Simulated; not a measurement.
C₂H₅BCl₂, SMILES BCC(Cl)Cl, a geometry optimisation

With the Python package of the program (0.2.0).

Interactive session:
```pycon
>>> import itertools
>>> import dft as az
>>> from ase import Atoms
>>> from ase.data import atomic_numbers, covalent_radii
>>> import numpy as np
>>> atoms = Atoms(["B", "C", "C", "Cl", "Cl", "H", "H", "H", "H", "H"], positions=[
...     (-1.0366, -0.615, 0.9199),
...     (0.3832, -0.3673, 0.328),
...     (0.3954, 0.7041, -0.7831),
...     (-0.3612, 0.1676, -2.2382),
...     (2.1228, 1.037, -1.2265),
...     (-1.6097, -1.61, 0.8318),
...     (-1.628, 0.3354, 1.4173),
...     (0.8, -1.3147, -0.0755),
...     (1.0455, -0.0379, 1.2132),
...     (-0.0281, 1.6496, -0.3839),
... ])
>>> system = az.Crystal.molecule_from_ase(atoms)
>>> job = (
...     system.calculation()
...     .basis(gaussian="cc-pVDZ")
...     .functional("pbe0", dispersion="d4")
... )
>>> symbols = [site.symbol for site in system.cartesian_sites]
>>> start = np.array([site.position_ang for site in system.cartesian_sites], dtype=float)
>>> summary = job.relax(force_tolerance=0.02, max_steps=100).run().report
>>> end = np.array(summary["positions_ang"])
>>> print(f"E = {summary['free_energy_ev']:.6f} eV = {summary['free_energy_ev'] / 27.211386246:.7f} Ha")
E = -27865.303406 eV = -1024.0310124 Ha
>>> print("converged:", summary["converged"], " doubts:", summary["published_state_doubts"] or "none")
converged: True  doubts: none
>>> radius = [covalent_radii[atomic_numbers[s]] for s in symbols]
>>> span = lambda where, i, j: np.linalg.norm(where[i] - where[j])
>>> bonded = [(i, j) for i, j in itertools.combinations(range(len(symbols)), 2) if min(span(start, i, j), span(end, i, j)) < 1.2 * (radius[i] + radius[j])]
>>> print("pair        before    after (A)")
pair        before    after (A)
>>> for i, j in bonded:
...     print(f"{symbols[i]}{i}-{symbols[j]}{j}".ljust(10), f"{span(start, i, j):8.4f} {span(end, i, j):8.4f}")
...
B0-C1        1.5581   1.5622
B0-H5        1.1516   1.2071
B0-H6        1.2249   1.2077
C1-C2        1.5436   1.5085
C1-H7        1.1109   1.1025
C1-H8        1.1536   1.1113
C2-Cl3       1.7256   1.7932
C2-Cl4       1.8142   1.7921
C2-H9        1.1103   1.0965
```

Reading the output:
- Total energies depend on the basis set; only differences at equal settings carry meaning.
- The end point is the stationary point reached from this start; no frequency run checks that it is a minimum, and the basis set is modest.
- Finished in 73 s on 1 thread of Arm Neoverse V1 (shared host), peak memory 0.31 GiB.
